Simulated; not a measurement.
# Nb2AlC: the cost of one run

Method: DFT PBE, scalar-relativistic, plane waves, PAW.

**1. Starting point**

Symmetry: P6/mmm, No. 191, hexagonal system. Conventional cell: a = 4.027 Å, b = 4.027 Å, c = 4.916 Å, α = 90.00°, β = 90.00°, γ = 120.00°. Al (site symmetry 6/mmm) has 6 Nb at 2.32 Å and 2 C at 2.46 Å as nearest neighbours. Around Nb (site symmetry -6m2) lie 3 Al at 2.32 Å and 3 Nb at 2.32 Å. Around C (site symmetry 6/mmm) lie 2 Al at 2.46 Å.

As a file:

```cif
data_structure
_symmetry_space_group_name_H-M 'P6/mmm'
_symmetry_Int_Tables_number 191
_cell_length_a 4.0269
_cell_length_b 4.0269
_cell_length_c 4.9160
_cell_angle_alpha 90.000
_cell_angle_beta 90.000
_cell_angle_gamma 120.000
_cell_volume 69.04
loop_
_atom_site_label
_atom_site_type_symbol
_atom_site_symmetry_multiplicity
_atom_site_Wyckoff_symbol
_atom_site_fract_x
_atom_site_fract_y
_atom_site_fract_z
_atom_site_occupancy
Al1 Al 1 a 0.00000 0.00000 0.00000 1
Nb1 Nb 2 c 0.33333 0.66667 0.00000 1
C1 C 1 b 0.00000 0.00000 0.50000 1
```

Recipe of the guess: random cell by space group and Wyckoff sites (P6/mmm, No. 191). Its size is a rough estimate.

**2. Probe: one point on a coarse mesh**

input.yaml

```yaml
crystal:
  lattice:
    - [4.02688207, 0.0, 0.0]
    - [-2.01344103, 3.48738217, 0.0]
    - [0.0, 0.0, 4.91599971]
  atoms:
    - { symbol: Al, position: [0.0, 0.0, 0.0] }
    - { symbol: Nb, position: [0.33333333, 0.66666667, 0.0] }
    - { symbol: Nb, position: [0.66666667, 0.33333333, 0.0] }
    - { symbol: C, position: [0.0, 0.0, 0.5] }
basis:
  ecutwfc: 420
kpoints:
  mp_grid: { grid: [6, 6, 4] }
hamiltonian:
  xc: pbe
scf:
  occupations: { method: gaussian, width: 0.1 }
  lower_state_search: "off"
output:
  forces: true
  stress: true
  eigenvalues: true
```

Command:

```console
$ dft run input.yaml --threads 1 --pin off --max-ram 2560MiB --backend cpu --events-out ev --progress --plain --runs-dir out
```

Q: Estimate wall time and peak memory on 1 thread of Intel Xeon 6975P-C (Granite Rapids), shared host.

About 1.1 s, with a peak of 0.39 GiB.
